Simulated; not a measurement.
# Zn8Se5S3: gaps at several levels of theory, part 3 of 4

Aim: the gap, band edges and levels at named points of Zn8Se5S3.

DFT PBEsol, scalar-relativistic, plane waves, PAW.

## 4. The relaxation

Contents of input.yaml:

```yaml
crystal:
  lattice:
    - [-5.5301034739, 0.0049965529, 5.5301034739]
    - [-5.525106921, -5.525106921, 0.0]
    - [0.0, -5.525106921, 5.525106921]
  atoms:
    - { symbol: Zn, position: [0.008091421, 0.492449939, 0.0070087009] }
    - { symbol: Zn, position: [0.0104285125, -0.0034761708, -0.0034761708] }
    - { symbol: Zn, position: [0.008091421, 0.492449939, 0.492449939] }
    - { symbol: Zn, position: [0.008091421, 0.0070087009, 0.492449939] }
    - { symbol: Zn, position: [0.4880073703, 0.5032252409, 0.0043836944] }
    - { symbol: Zn, position: [0.4880073703, 0.0043836944, 0.0043836944] }
    - { symbol: Zn, position: [0.4991000327, 0.5002999891, 0.5002999891] }
    - { symbol: Zn, position: [0.4880073703, 0.0043836944, 0.5032252409] }
    - { symbol: S, position: [0.1244364217, 0.1250747619, 0.1250747619] }
    - { symbol: S, position: [0.1244364217, 0.6254140546, 0.1250747619] }
    - { symbol: S, position: [0.1244364217, 0.1250747619, 0.6254140546] }
    - { symbol: Se, position: [0.1231217803, 0.6256260732, 0.6256260732] }
    - { symbol: Se, position: [0.6265831073, 0.1244722976, 0.1244722976] }
    - { symbol: Se, position: [0.626386976, 0.6250597188, 0.1234935864] }
    - { symbol: Se, position: [0.626386976, 0.1234935864, 0.6250597188] }
    - { symbol: Se, position: [0.626386976, 0.6250597188, 0.6250597188] }
basis:
  ecutwfc: 420
kpoints:
  mp_grid: { grid: [6, 6, 6] }
hamiltonian:
  xc: pbesol
scf:
  occupations: { method: gaussian, width: 0.02 }
output:
  forces: true
  stress: true
  eigenvalues: true
relax:
  adjacent_minimum: "off"
  f_tol: 0.005
  max_steps: 80
  cell: { stress_tol: 0.05 }
```

Launch:

```console
$ dft run input.yaml --threads 4 --pin off --max-ram 10240MiB --backend cpu --events-out ev --progress --plain --runs-dir out
```

Standard output:

```text
Warning: RAYON_NUM_THREADS=4 ignored (pool sized by the plan → 4); use --threads N
[... 8 set-up lines as earlier in the session ...]
Crystal: 16 atoms, lattice volume = 337.785 Å³
Basis set: ecut = 420 eV, 6615 PW (Γ), exchange–correlation on 108×108×108 points (8 copies of the dense FFT grid, shifted against one another)
Bands: 117, of which v1, the nominal top of the filled ones, is band 97 counted from 1 (96 counted from 0)
[... 2 set-up lines as earlier in the session ...]
k-points: 32 of 216 (time reversal used)
[... 13 set-up lines as earlier in the session ...]
SCF iter   1: F=—  HF=-56034.450163 eV  |F-HF|=—  |Δ(HF+E_count)|=         —  Δρ=4.70e-3  dr2=8.36e-2  ethr=1.77e-3  ⟨swp⟩=6.1  Hψ=14972  notcnv=0  defer=122
preconditioner: auto → Resta (q_TF=auto, 2.487 Å⁻¹)  ε∞=6.0  [insulator: Δε(μ)=1.358 eV  Ē_g=10.833 eV  σ=0.020 eV  W_gap=1.00  n_scr=88 (ndim 8)  ℏωp=24.2 eV  f_vac=0.077  D(μ)=0.00/eV (n_scr^D=0)  ε∞_Penn≈6.0]
SCF iter   2: F=—  HF=-56034.426257 eV  |F-HF|=—  |Δ(HF+E_count)|=   2.39e-2  Δρ=1.64e-3  dr2=1.66e-2  ethr=4.31e-5  ⟨swp⟩=2.0  Hψ=6629  notcnv=0  defer=395
SCF iter   3: F=—  HF=-56034.423220 eV  |F-HF|=—  |Δ(HF+E_count)|=   3.04e-3  Δρ=1.29e-3  dr2=4.33e-3  ethr=8.58e-6  ⟨swp⟩=2.0  Hψ=5846  notcnv=0  defer=395
SCF iter   4: F=—  HF=-56034.421946 eV  |F-HF|=—  |Δ(HF+E_count)|=   1.27e-3  Δρ=3.77e-4  dr2=5.82e-4  ethr=2.23e-6  ⟨swp⟩=2.0  Hψ=5393  notcnv=0  defer=395
SCF iter   5: F=—  HF=-56034.422160 eV  |F-HF|=—  |Δ(HF+E_count)|=   2.14e-4  Δρ=1.14e-4  dr2=5.55e-5  ethr=3.00e-7  ⟨swp⟩=2.0  Hψ=5631  notcnv=0  defer=395
SCF iter   6: F=—  HF=-56034.422177 eV  |F-HF|=—  |Δ(HF+E_count)|=   1.70e-5  Δρ=4.03e-5  dr2=5.40e-6  ethr=2.86e-8  ⟨swp⟩=2.0  Hψ=5668  notcnv=0  defer=395
SCF iter   7: F=—  HF=-56034.422184 eV  |F-HF|=—  |Δ(HF+E_count)|=   7.29e-6  Δρ=2.19e-5  dr2=1.04e-6  ethr=2.79e-9  ⟨swp⟩=2.0  Hψ=6453  notcnv=0  defer=395
SCF iter   8: F=—  HF=-56034.422184 eV  |F-HF|=—  |Δ(HF+E_count)|=   1.24e-7  Δρ=1.03e-5  dr2=2.34e-7  ethr=5.36e-10  ⟨swp⟩=2.0  Hψ=5429  notcnv=0  defer=395
SCF iter   9: F=-56034.422184 eV  HF=-56034.422184 eV  |F-HF|=1.24e-8  |Δ(HF+E_count)|=   1.51e-7  Δρ=2.72e-6  dr2=2.14e-8  ethr=5.15e-11  ⟨swp⟩=12.2  Hψ=19902  notcnv=0
SCF 1 converged in 9 iterations: F = -56034.422184 eV  dr2 = 2.14e-8
relax step   1: F+E_penalty+E_count = -56034.42218446 eV  Δ(F+E_penalty+E_count) = +0.000e0 eV  max|allowed force component| = 2.366e-2 eV/Å  Δτ_max = 0.0000 Å  P = +0.084 GPa  Ω = 337.785 Å³  (9 SCF iters, dr2 threshold 1.00e-7 eV, accepted)
Crystal: 16 atoms, lattice volume = 338.032 Å³
[... 2 set-up lines as earlier in the session ...]
iter 1 solved again at ethr=2.05e-8 eV; its pass at ethr=3.10e-3 eV (dr2=3.98e-5 eV) is discarded
SCF iter   1: F=—  HF=-56034.422533 eV  |F-HF|=—  |Δ(HF+E_count)|=         —  Δρ=1.36e-4  dr2=4.19e-5  ethr=2.05e-8  ⟨swp⟩=2.2  Hψ=14222  notcnv=0
preconditioner: auto → Resta (q_TF=auto, 2.487 Å⁻¹)  ε∞=6.0  [insulator: Δε(μ)=1.381 eV  Ē_g=10.853 eV  σ=0.020 eV  W_gap=1.00  n_scr=88 (ndim 8)  ℏωp=24.2 eV  f_vac=0.067  D(μ)=0.00/eV (n_scr^D=0)  ε∞_Penn≈6.0]
SCF iter   2: F=—  HF=-56034.422539 eV  |F-HF|=—  |Δ(HF+E_count)|=   5.72e-6  Δρ=6.70e-5  dr2=1.06e-5  ethr=2.05e-8  ⟨swp⟩=2.1  Hψ=5799  notcnv=0
SCF iter   3: F=—  HF=-56034.422482 eV  |F-HF|=—  |Δ(HF+E_count)|=   5.61e-5  Δρ=2.02e-5  dr2=1.15e-6  ethr=5.46e-9  ⟨swp⟩=2.0  Hψ=5783  notcnv=0
SCF iter   4: F=—  HF=-56034.422482 eV  |F-HF|=—  |Δ(HF+E_count)|=   3.25e-7  Δρ=8.61e-6  dr2=4.07e-7  ethr=5.93e-10  ⟨swp⟩=2.0  Hψ=5792  notcnv=0
SCF iter   5: F=—  HF=-56034.422482 eV  |F-HF|=—  |Δ(HF+E_count)|=   6.34e-8  Δρ=3.45e-6  dr2=8.15e-8  ethr=2.10e-10  ⟨swp⟩=2.0  Hψ=5683  notcnv=0
SCF iter   6: F=-56034.422482 eV  HF=-56034.422482 eV  |F-HF|=2.47e-9  |Δ(HF+E_count)|=   6.38e-9  Δρ=7.99e-7  dr2=5.98e-9  ethr=1.80e-11  ⟨swp⟩=4.8  Hψ=13913  notcnv=0
SCF 2 converged in 6 iterations: F = -56034.422482 eV  dr2 = 5.98e-9
relax step   2: F+E_penalty+E_count = -56034.42248210 eV  Δ(F+E_penalty+E_count) = -2.976e-4 eV  max|allowed force component| = 1.072e-2 eV/Å  Δτ_max = 0.0020 Å  P = +0.032 GPa  Ω = 338.032 Å³  energy of the carried Pulay correction = -8.720e-5 eV  (6 SCF iters, dr2 threshold 3.50e-8 eV, accepted)
Crystal: 16 atoms, lattice volume = 338.203 Å³
iter 1 solved again at ethr=2.15e-8 eV; its pass at ethr=3.10e-3 eV (dr2=4.16e-5 eV) is discarded
SCF iter   1: F=—  HF=-56034.422569 eV  |F-HF|=—  |Δ(HF+E_count)|=         —  Δρ=1.20e-4  dr2=4.25e-5  ethr=2.15e-8  ⟨swp⟩=2.0  Hψ=14208  notcnv=0
preconditioner: auto → Resta (q_TF=auto, 2.487 Å⁻¹)  ε∞=6.0  [insulator: Δε(μ)=1.381 eV  Ē_g=10.851 eV  σ=0.020 eV  W_gap=1.00  n_scr=88 (ndim 8)  ℏωp=24.2 eV  f_vac=0.067  D(μ)=0.00/eV (n_scr^D=0)  ε∞_Penn≈6.0]
SCF iter   2: F=—  HF=-56034.422571 eV  |F-HF|=—  |Δ(HF+E_count)|=   1.76e-6  Δρ=5.82e-5  dr2=9.64e-6  ethr=2.15e-8  ⟨swp⟩=2.5  Hψ=5374  notcnv=0
SCF iter   3: F=—  HF=-56034.422513 eV  |F-HF|=—  |Δ(HF+E_count)|=   5.76e-5  Δρ=1.47e-5  dr2=9.94e-7  ethr=4.97e-9  ⟨swp⟩=2.0  Hψ=5792  notcnv=0
SCF iter   4: F=—  HF=-56034.422513 eV  |F-HF|=—  |Δ(HF+E_count)|=   1.36e-7  Δρ=1.02e-5  dr2=4.45e-7  ethr=5.12e-10  ⟨swp⟩=2.0  Hψ=5792  notcnv=0
SCF iter   5: F=—  HF=-56034.422513 eV  |F-HF|=—  |Δ(HF+E_count)|=   1.54e-7  Δρ=1.98e-6  dr2=3.64e-8  ethr=2.29e-10  ⟨swp⟩=2.0  Hψ=5792  notcnv=0
SCF iter   6: F=-56034.422513 eV  HF=-56034.422513 eV  |F-HF|=1.85e-9  |Δ(HF+E_count)|=   4.68e-9  Δρ=7.03e-7  dr2=2.90e-9  ethr=3.70e-12  ⟨swp⟩=5.4  Hψ=14409  notcnv=0
SCF 3 converged in 6 iterations: F = -56034.422513 eV  dr2 = 2.90e-9
relax step   3: F+E_penalty+E_count = -56034.42251282 eV  Δ(F+E_penalty+E_count) = -3.072e-5 eV  max|allowed force component| = 2.121e-3 eV/Å  Δτ_max = 0.0013 Å  P = -0.003 GPa  Ω = 338.203 Å³  energy of the carried Pulay correction = -1.478e-4 eV  (6 SCF iters, dr2 threshold 7.18e-9 eV, accepted)
[... 1 set-up line as earlier in the session ...]
iter 1 solved again at ethr=2.24e-8 eV; its pass at ethr=3.10e-3 eV (dr2=4.36e-5 eV) is discarded
SCF iter   1: F=—  HF=-56034.422590 eV  |F-HF|=—  |Δ(HF+E_count)|=         —  Δρ=5.15e-5  dr2=1.90e-7  ethr=2.24e-8  ⟨swp⟩=6.4  Hψ=29280  notcnv=0  defer=9
preconditioner: auto → Resta (q_TF=auto, 2.487 Å⁻¹)  ε∞=6.0  [insulator: Δε(μ)=1.382 eV  Ē_g=10.851 eV  σ=0.020 eV  W_gap=1.00  n_scr=88 (ndim 8)  ℏωp=24.2 eV  f_vac=0.067  D(μ)=0.00/eV (n_scr^D=0)  ε∞_Penn≈6.0]
SCF iter   2: F=—  HF=-56034.422611 eV  |F-HF|=—  |Δ(HF+E_count)|=   2.09e-5  Δρ=2.61e-5  dr2=5.43e-8  ethr=9.77e-11  ⟨swp⟩=2.3  Hψ=7220  notcnv=0  defer=3
SCF iter   3: F=—  HF=-56034.422632 eV  |F-HF|=—  |Δ(HF+E_count)|=   2.14e-5  Δρ=2.28e-6  dr2=7.03e-9  ethr=2.80e-11  ⟨swp⟩=2.0  Hψ=5632  notcnv=0  defer=3
SCF iter   4: F=—  HF=-56034.422632 eV  |F-HF|=—  |Δ(HF+E_count)|=   3.77e-8  Δρ=2.15e-7  dr2=2.58e-10  ethr=3.62e-12  ⟨swp⟩=2.0  Hψ=5746  notcnv=0  defer=3
SCF iter   5: F=-56034.422632 eV  HF=-56034.422632 eV  |F-HF|=2.18e-11  |Δ(HF+E_count)|=  8.73e-11  Δρ=1.09e-7  dr2=7.93e-11  ethr=1.00e-12  ⟨swp⟩=7.0  Hψ=14849  notcnv=0
SCF 4 converged in 5 iterations: F = -56034.422632 eV  dr2 = 7.93e-11
relax step   4: F+E_penalty+E_count = -56034.42263224 eV  Δ(F+E_penalty+E_count) = -1.194e-4 eV  max|allowed force component| = 2.120e-3 eV/Å  Δτ_max = 0.0000 Å  P = -0.003 GPa  Ω = 338.203 Å³  stress off target by 5.08e-3 GPa  SCF on the basis re-selected at this cell (its energy is not comparable with the rows above)  (5 SCF iters)
basis re-selected at this cell: Δ(F+E_penalty+E_count) = -1.194e-4 eV, ΔP = +0.000 GPa vs the last step (what re-selecting the basis moved, of the pressure what is left beyond the Pulay correction that the steps carried, after the strain that the cell walked since its last selection, with what the two solves' SCF thresholds leave and, on support functions, any second-order correction that the steps lacked; it is no measure of the basis error at this ecutwfc). This SCF's stress stands 5.08e-3 GPa from its target on what of the cell is left free (relax.cell.stress_tol is 5.00e-2 GPa) and its largest allowed force component is 2.12e-3 eV/Å (relax.f_tol is 5.00e-3 eV/Å): within both
SCF converged after 5 iterations
Free energy (F): -56034.422632 eV
Harris-Foulkes:  -56034.422632 eV  (|F-HF|=2.18e-11)
Internal energy: -56034.422632 eV  (E = F + TS)
E sigma→0 (E₀):  -56034.422632 eV
Fermi energy:    7.416280 eV
--- Per-component energies (eV) ---
  E_band       = -1880.245936
  E_kinetic    = 1967.687561
  E_local      = -28696.520217  (includes V_loc(G=0)·N_el)
  E_nonlocal   = 2044.336819
  E_hartree    = 13036.358975
  E_xc         = -1892.145262
  E_vxc        = -1175.054689  (∫ρ·V_xc dr)
  E_paw        = -25418.478455  (= ΣΔE_a)
  E_vpaw       = -2093.408402  (= ΣTr[D̂ρ^β])
  E_aug_tail   = -0.005640  (compensation charges beyond the density's cutoff)
  E_ewald      = -17087.263353
  E_core_change = 11.606939  (= ΣΔE_core)
  E_smearing   = -0.000000  (= −TS)
  E_closure    = -0.000000  (closes the sum)
  Σ components = -56034.422632   (vs F -56034.422632, Δ=0.00e0)
--- Forces (eV/Å), atoms counted from 1 ---
  atom   1  Zn    -0.00042615     0.00042615     0.00016725
  atom   2  Zn    -0.00164605     0.00164605     0.00164605
  atom   3  Zn    -0.00042615     0.00016725     0.00042615
  atom   4  Zn    -0.00016725     0.00042615     0.00042615
  atom   5  Zn    -0.00117613     0.00115663     0.00115663
  atom   6  Zn    -0.00115663     0.00117613     0.00115663
  atom   7  Zn    -0.00040482     0.00040482     0.00040482
  atom   8  Zn    -0.00115663     0.00115663     0.00117613
  atom   9  S      0.00078203    -0.00052288    -0.00078203
  atom  10  S      0.00052288    -0.00078203    -0.00078203
  atom  11  S      0.00078203    -0.00078203    -0.00052288
  atom  12  Se     0.00031389    -0.00031389    -0.00031389
  atom  13  Se     0.00212027    -0.00212027    -0.00212027
  atom  14  Se     0.00051390    -0.00051390    -0.00101108
  atom  15  Se     0.00101108    -0.00051390    -0.00051390
  atom  16  Se     0.00051390    -0.00101108    -0.00051390
  max |Σ_I F_I| component: 1.80e-7 eV/Å
--- Stress (GPa, compression-positive) ---
       -0.003071      -0.002010      -0.002010
       -0.002010      -0.003071       0.002010
       -0.002010       0.002010      -0.003071
  P = ⅓ Tr σ = -0.0031 GPa (-0.031 kbar)
--- Band table (eV; the first three rows and the last of 32) ---
  k-point 0: bands = ["-40.1825", "-40.1807", "-40.1807", "-40.1780", "-40.1780", "-40.1723", "-40.1701", "-40.1701", "-40.1689", "-40.1689", "-40.1367", "-40.1366", "-40.1366", "-40.1355", "-40.1355", "-40.1353", "-40.1305", "-40.1303", "-40.1303", "-40.1267", "-40.1265", "-40.1265", "-40.1222", "-40.1222", "-40.1219", "-6.7598", "-5.8785", "-5.8785", "-5.8753", "-5.8616", "-5.5677", "-5.5677", "-5.5555", "-0.0160", "-0.0160", "0.0047", "0.0051", "0.0051", "0.0406", "0.1300", "0.1407", "0.1407", "0.1571", "0.1571", "0.1590", "0.1850", "0.1850", "0.3345", "0.3359", "0.3359", "0.3530", "0.3530", "0.3566", "0.4308", "0.4308", "0.4795", "0.4795", "0.4873", "0.5010", "0.5017", "0.5017", "0.5317", "0.5317", "0.5572", "0.5941", "0.5941", "0.6501", "0.6562", "0.6562", "0.6591", "0.6795", "0.7055", "0.7055", "1.0685", "1.1865", "1.2027", "1.2027", "1.8083", "1.8083", "1.8248", "4.1933", "4.2316", "4.2316", "4.3228", "4.3228", "4.3680", "5.5705", "5.5705", "5.6370", "5.6370", "5.7296", "5.8094", "5.8731", "5.8731", "6.6396", "6.7253", "6.7253", "8.1071", "9.3261", "9.3261", "9.3707", "9.4355", "9.4589", "9.6096", "9.6096", "10.1966", "10.2069", "10.2069", "12.5273", "12.5273", "12.5610", "13.0464", "13.0709", "13.0709", "13.0850", "13.0850", "13.0973"]
  k-point 1: bands = ["-40.1825", "-40.1807", "-40.1807", "-40.1780", "-40.1780", "-40.1723", "-40.1701", "-40.1701", "-40.1689", "-40.1689", "-40.1367", "-40.1366", "-40.1366", "-40.1355", "-40.1355", "-40.1353", "-40.1305", "-40.1303", "-40.1303", "-40.1267", "-40.1265", "-40.1265", "-40.1222", "-40.1221", "-40.1219", "-6.7092", "-5.9445", "-5.8621", "-5.8584", "-5.8477", "-5.5915", "-5.5898", "-5.5791", "-0.0106", "-0.0026", "0.0125", "0.0142", "0.0184", "0.0494", "0.1279", "0.1399", "0.1439", "0.1561", "0.1645", "0.1658", "0.1858", "0.1944", "0.3146", "0.3217", "0.3231", "0.3405", "0.3450", "0.3501", "0.4200", "0.4268", "0.4422", "0.4650", "0.4690", "0.4782", "0.4889", "0.4986", "0.5006", "0.5162", "0.5306", "0.5492", "0.5801", "0.5845", "0.6313", "0.6405", "0.6461", "0.6675", "0.6868", "0.6913", "1.2367", "1.3174", "1.3281", "1.6262", "1.8903", "1.8963", "1.9167", "4.0624", "4.0943", "4.1693", "4.3044", "4.3747", "4.4190", "5.2239", "5.3354", "5.4804", "5.4943", "5.5790", "5.6191", "5.7981", "5.8640", "6.0140", "6.5749", "6.6460", "8.6529", "9.3924", "9.6600", "9.7012", "9.7754", "9.8101", "9.8381", "9.8681", "10.4724", "10.4785", "10.4839", "12.4417", "12.6555", "12.6772", "12.7619", "12.7843", "12.8358", "13.1437", "13.1563", "13.3156"]
  k-point 2: bands = ["-40.1825", "-40.1807", "-40.1807", "-40.1780", "-40.1780", "-40.1723", "-40.1701", "-40.1701", "-40.1689", "-40.1689", "-40.1367", "-40.1366", "-40.1366", "-40.1355", "-40.1354", "-40.1353", "-40.1304", "-40.1303", "-40.1303", "-40.1266", "-40.1265", "-40.1265", "-40.1222", "-40.1221", "-40.1219", "-6.5656", "-6.1263", "-5.8175", "-5.8106", "-5.7988", "-5.6519", "-5.6453", "-5.6402", "-0.0005", "0.0235", "0.0297", "0.0418", "0.0548", "0.0676", "0.1131", "0.1332", "0.1561", "0.1567", "0.1756", "0.1865", "0.1897", "0.2057", "0.2199", "0.2805", "0.2808", "0.3080", "0.3351", "0.3386", "0.3440", "0.3875", "0.4108", "0.4145", "0.4426", "0.4651", "0.4703", "0.4876", "0.5006", "0.5038", "0.5262", "0.5351", "0.5576", "0.5697", "0.6179", "0.6266", "0.6385", "0.6547", "0.6726", "0.6733", "1.5488", "1.6133", "1.6184", "2.0054", "2.0414", "2.0493", "2.4860", "3.8264", "3.8617", "3.9424", "4.4962", "4.5029", "4.5610", "4.6237", "4.6910", "4.7886", "4.8995", "5.2126", "5.3208", "5.3763", "5.8951", "5.9753", "6.3951", "6.4484", "9.2858", "9.5098", "10.0486", "10.1322", "10.1484", "10.4259", "10.4477", "10.4937", "11.3049", "11.3199", "11.3218", "12.3387", "12.4554", "12.4670", "12.7208", "12.9487", "12.9774", "13.2257", "13.2345", "14.0018"]
  k-point 31: bands = ["-40.1825", "-40.1807", "-40.1807", "-40.1780", "-40.1780", "-40.1723", "-40.1701", "-40.1701", "-40.1689", "-40.1689", "-40.1367", "-40.1366", "-40.1366", "-40.1355", "-40.1355", "-40.1353", "-40.1305", "-40.1303", "-40.1303", "-40.1267", "-40.1265", "-40.1265", "-40.1222", "-40.1222", "-40.1219", "-6.3651", "-6.3459", "-5.7777", "-5.7777", "-5.7337", "-5.7111", "-5.6905", "-5.6905", "0.0117", "0.0117", "0.0287", "0.0560", "0.0560", "0.0966", "0.1126", "0.1586", "0.1586", "0.1781", "0.1826", "0.1826", "0.1876", "0.1876", "0.1927", "0.2921", "0.2997", "0.2997", "0.3239", "0.3286", "0.3286", "0.3550", "0.3756", "0.3756", "0.4225", "0.4225", "0.4657", "0.4657", "0.4799", "0.5245", "0.5245", "0.5464", "0.5776", "0.5776", "0.5815", "0.6205", "0.6205", "0.6596", "0.6700", "0.6700", "1.7956", "1.8655", "1.8655", "1.9905", "2.0216", "2.0216", "3.4199", "3.6364", "3.8846", "3.8846", "4.1253", "4.1725", "4.1725", "4.2107", "4.5681", "4.7309", "4.7309", "5.2015", "5.2015", "5.2324", "5.8656", "5.8656", "6.4277", "6.4277", "9.3557", "9.7871", "10.2796", "10.3249", "10.3249", "10.5855", "10.6472", "10.6472", "12.1138", "12.1138", "12.1582", "12.3705", "12.4566", "12.4566", "13.0539", "13.0539", "13.0860", "13.3418", "13.3418", "13.4866"]
--- Relaxed structure (3 steps of the walk, 3 accepted, 1 SCFs on fresh bases) ---
  F+E_penalty+E_count = -56034.42263224 eV   max|allowed force component| = 2.120e-3 eV/Å   (the final SCF, on the basis selected at the relaxed cell)
  cell:  # Å, volume = 338.2033 Å³
    - [-5.5311168192363604, 0.0024670020448855578, 5.5311168192363604]
    - [-5.528649817191475, -5.528649817191475, 0.0]
    - [4.336808689942018e-19, -5.528649817191475, 5.528649817191475]
  atoms:
    - { symbol: Zn, position: [0.008000168489304455, 0.49262255556358353, 0.006754720383528309] }
    - { symbol: Zn, position: [0.010068809633989826, -0.0033562698779965833, -0.0033562698779965815] }
    - { symbol: Zn, position: [0.008000168489304516, 0.4926225555635835, 0.49262255556358353] }
    - { symbol: Zn, position: [0.008000168489304516, 0.0067547203835282565, 0.4926225555635836] }
    - { symbol: Zn, position: [0.4884075280486638, 0.5031835597480765, 0.0042044561016296444] }
    - { symbol: Zn, position: [0.4884075280486637, 0.004204456101629783, 0.004204456101629783] }
    - { symbol: Zn, position: [0.4994253939157964, 0.5001915353614013, 0.5001915353614013] }
    - { symbol: Zn, position: [0.48840752804866383, 0.004204456101629728, 0.5031835597480765] }
    - { symbol: S, position: [0.12404322987799392, 0.1250634293677394, 0.1250634293677394] }
    - { symbol: S, position: [0.12404322987799385, 0.6258299113865271, 0.12506342936773945] }
    - { symbol: S, position: [0.12404322987799382, 0.12506342936773945, 0.6258299113865271] }
    - { symbol: Se, position: [0.12322525780369087, 0.625591580732103, 0.6255915807321031] }
    - { symbol: Se, position: [0.626596932161809, 0.12446768927939689, 0.12446768927939694] }
    - { symbol: Se, position: [0.6264436090122755, 0.6250484821219429, 0.12345942674383864] }
    - { symbol: Se, position: [0.6264436090122755, 0.12345942674383859, 0.6250484821219429] }
    - { symbol: Se, position: [0.6264436090122755, 0.6250484821219428, 0.625048482121943] }
```

It took 2.5 min on 4 threads of Arm Neoverse V2, shared host; peak memory 1.7 GiB.

Relaxation path:

```
step  energy from step 1 (eV/cell)  largest force component (eV/Å)  pressure (GPa)  volume (Å³)
   1                        0.0000                          0.0237            0.08       337.79
   2                       -0.0003                          0.0107            0.03       338.03
   3                       -0.0003                          0.0021            0.00       338.20
   4                       -0.0004                          0.0021            0.00       338.20
```

Step 1 is the start. Step 4 repeats the geometry before it on a plane-wave basis chosen anew for that cell, so its energy need not be comparable with the rows above.

|  | before | after | change |
| --- | --- | --- | --- |
| a (Å) | 7.821 | 7.822 | 0.0 % |
| b (Å) | 7.814 | 7.819 | +0.1 % |
| c (Å) | 7.814 | 7.819 | +0.1 % |
| β (°) | 60.03 | 60.01 | 0.0 % |
| γ (°) | 60.03 | 60.01 | 0.0 % |
| volume (Å³/atom) | 21.11 | 21.14 | +0.1 % |
| shortest distance (Å) | 2.323 | 2.328 | +0.2 % |
| space group (0.01 Å) | R3m | R3m | same |

Forces and stress were held to the start's 6 operations: a distortion of lower symmetry was not tested.

(Continued in part 4 of 4.)
